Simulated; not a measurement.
# Sr3Mg: the cost of one run

Method: DFT PBEsol, scalar-relativistic, plane waves, PAW.

## (1) Starting point

Symmetry: Pm-3m, No. 221, cubic system. The conventional cell has a = 5.650 Å, b = 5.650 Å, c = 5.650 Å, α = 90.00°, β = 90.00°, γ = 90.00°. Sr (site symmetry 4/mmm) has 8 Sr at 4.00 Å and 4 Mg at 4.00 Å as nearest neighbours. Mg (site symmetry m-3m) is surrounded by 12 Sr at 4.00 Å.

Coordinates:

```cif
data_structure
_symmetry_space_group_name_H-M 'P 1'
_symmetry_Int_Tables_number 1
_cell_length_a 5.6502
_cell_length_b 5.6502
_cell_length_c 5.6502
_cell_angle_alpha 90.000
_cell_angle_beta 90.000
_cell_angle_gamma 90.000
_cell_volume 180.38
loop_
_atom_site_label
_atom_site_type_symbol
_atom_site_fract_x
_atom_site_fract_y
_atom_site_fract_z
_atom_site_occupancy
Sr1 Sr 0.50000 0.50000 0.00000 1
Sr2 Sr 0.50000 0.00000 0.50000 1
Sr3 Sr 0.00000 0.50000 0.50000 1
Mg1 Mg 0.00000 0.00000 0.00000 1
```

The structure comes from the Materials Project (structure only).

## (2) A distortion that keeps the symmetry

The change: strain xx, yy, zz, yz, xz, xy = +0.2, +0.2, +0.2, +0.0, +0.0, +0.0 %.

input.yaml

```yaml
crystal:
  lattice:
    - [5.6596558674, 0.0, 0.0]
    - [0.0, 5.6596558674, 0.0]
    - [0.0, 0.0, 5.6596558674]
  atoms:
    - { symbol: Sr, position: [0.5, 0.5, 0.0] }
    - { symbol: Sr, position: [0.5, 0.0, 0.5] }
    - { symbol: Sr, position: [0.0, 0.5, 0.5] }
    - { symbol: Mg, position: [0.0, 0.0, 0.0] }
basis:
  ecutwfc: 420
kpoints:
  mp_grid: { grid: [8, 8, 8] }
hamiltonian:
  xc: pbesol
scf:
  occupations: { method: gaussian, width: 0.1 }
output:
  forces: true
  stress: true
  eigenvalues: true
  populations: true
```

Command:

```console
$ dft run input.yaml --threads 1 --pin off --max-ram 1331MiB --backend cpu --events-out ev --progress --plain --runs-dir out
```

What time and memory should one allow on 1 thread of an Arm CPU, shared host?

About 11 s, with a peak of 0.41 GiB.
